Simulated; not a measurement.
C2H8OSi, SMILES OCC[SiH3]: an atomisation energy, run with the Python package of the program (0.2.0).

The script, `tae.py`:
```python
"""Energy to split C2H8OSi into its atoms."""

from collections import Counter

import dft


def energy_of(molecule, charge=0, unpaired=0):
    calc = (
        molecule.calculation()
        .basis(gaussian="def2-SVP")  # atom-centred Gaussian functions
        .functional("b3lyp")
    )
    if charge:
        calc = calc.charge(charge)
    if unpaired:
        calc = calc.spin("collinear", total=unpaired)
    return calc.run().report["free_energy_ev"]


def main() -> None:
    molecule = (
        dft.Crystal.molecule()
        .atom("O", [-2.1225, 0.6398, 0.5304])
        .atom("C", [-0.8415, 0.7556, 0.0288])
        .atom("C", [-0.2012, -0.5891, 0.2344])
        .atom("Si", [1.6666, -0.686, -0.3331])
        .atom("H", [-2.5783, 1.5474, 0.3523])
        .atom("H", [-0.3166, 1.5725, 0.568])
        .atom("H", [-0.8479, 1.022, -1.0297])
        .atom("H", [-0.7233, -1.3486, -0.2591])
        .atom("H", [-0.2118, -0.8236, 1.3576])
        .atom("H", [2.4256, 0.3107, 0.4033])
        .atom("H", [2.1397, -2.048, -0.0499])
        .atom("H", [1.6883, -0.4079, -1.769])
    )

    # unpaired electrons of the ground-state atoms
    unpaired = {"O": 2, "C": 2, "Si": 2, "H": 1}
    counts = Counter(site.symbol for site in molecule.cartesian_sites)
    atom_energy = {s: energy_of(dft.Crystal.molecule().atom(s, (0, 0, 0)), 0, unpaired[s]) for s in counts}
    whole = energy_of(molecule, 0, 0)
    for s, e in atom_energy.items():
        print(f"{s:2s} x{counts[s]}  {e:14.5f} eV")
    print(f"C2H8OSi: {whole:.5f} eV")
    split = sum(counts[s] * e for s, e in atom_energy.items()) - whole
    print(f"atomisation energy (no zero-point term): {96.485332 * split:.1f} kJ/mol, {split / sum(counts.values()):.3f} eV an atom")


if __name__ == "__main__":
    main()
```

What does it cost to take this molecule apart into atoms?

4193.1 kJ/mol from the electronic energies, without the zero-point term.

What the script printed:

```console
$ python tae.py
O  x1     -2040.87461 eV
C  x2     -1028.97301 eV
Si x1     -7872.08217 eV
H  x8       -13.63995 eV
C2H8OSi: -12123.48121 eV
atomisation energy (no zero-point term): 4193.1 kJ/mol, 3.622 eV an atom
```

What to keep in mind:
- Total energies depend on the basis set; only differences at equal settings carry meaning.
- The geometry is a force-field or estimated start, not a minimum of this method, and the basis set is short of its limit. All parts are taken at fixed geometry, without zero-point energy.
- b3lyp holds the VWN-RPA fit, as in Gaussian; the form of ORCA and Turbomole is b3lyp5.
- Hardware and time: 4.5 s on 1 thread of Intel(R) Xeon(R) Processor @ 2.30GHz, with other jobs on the host, peak memory 0.27 GiB.
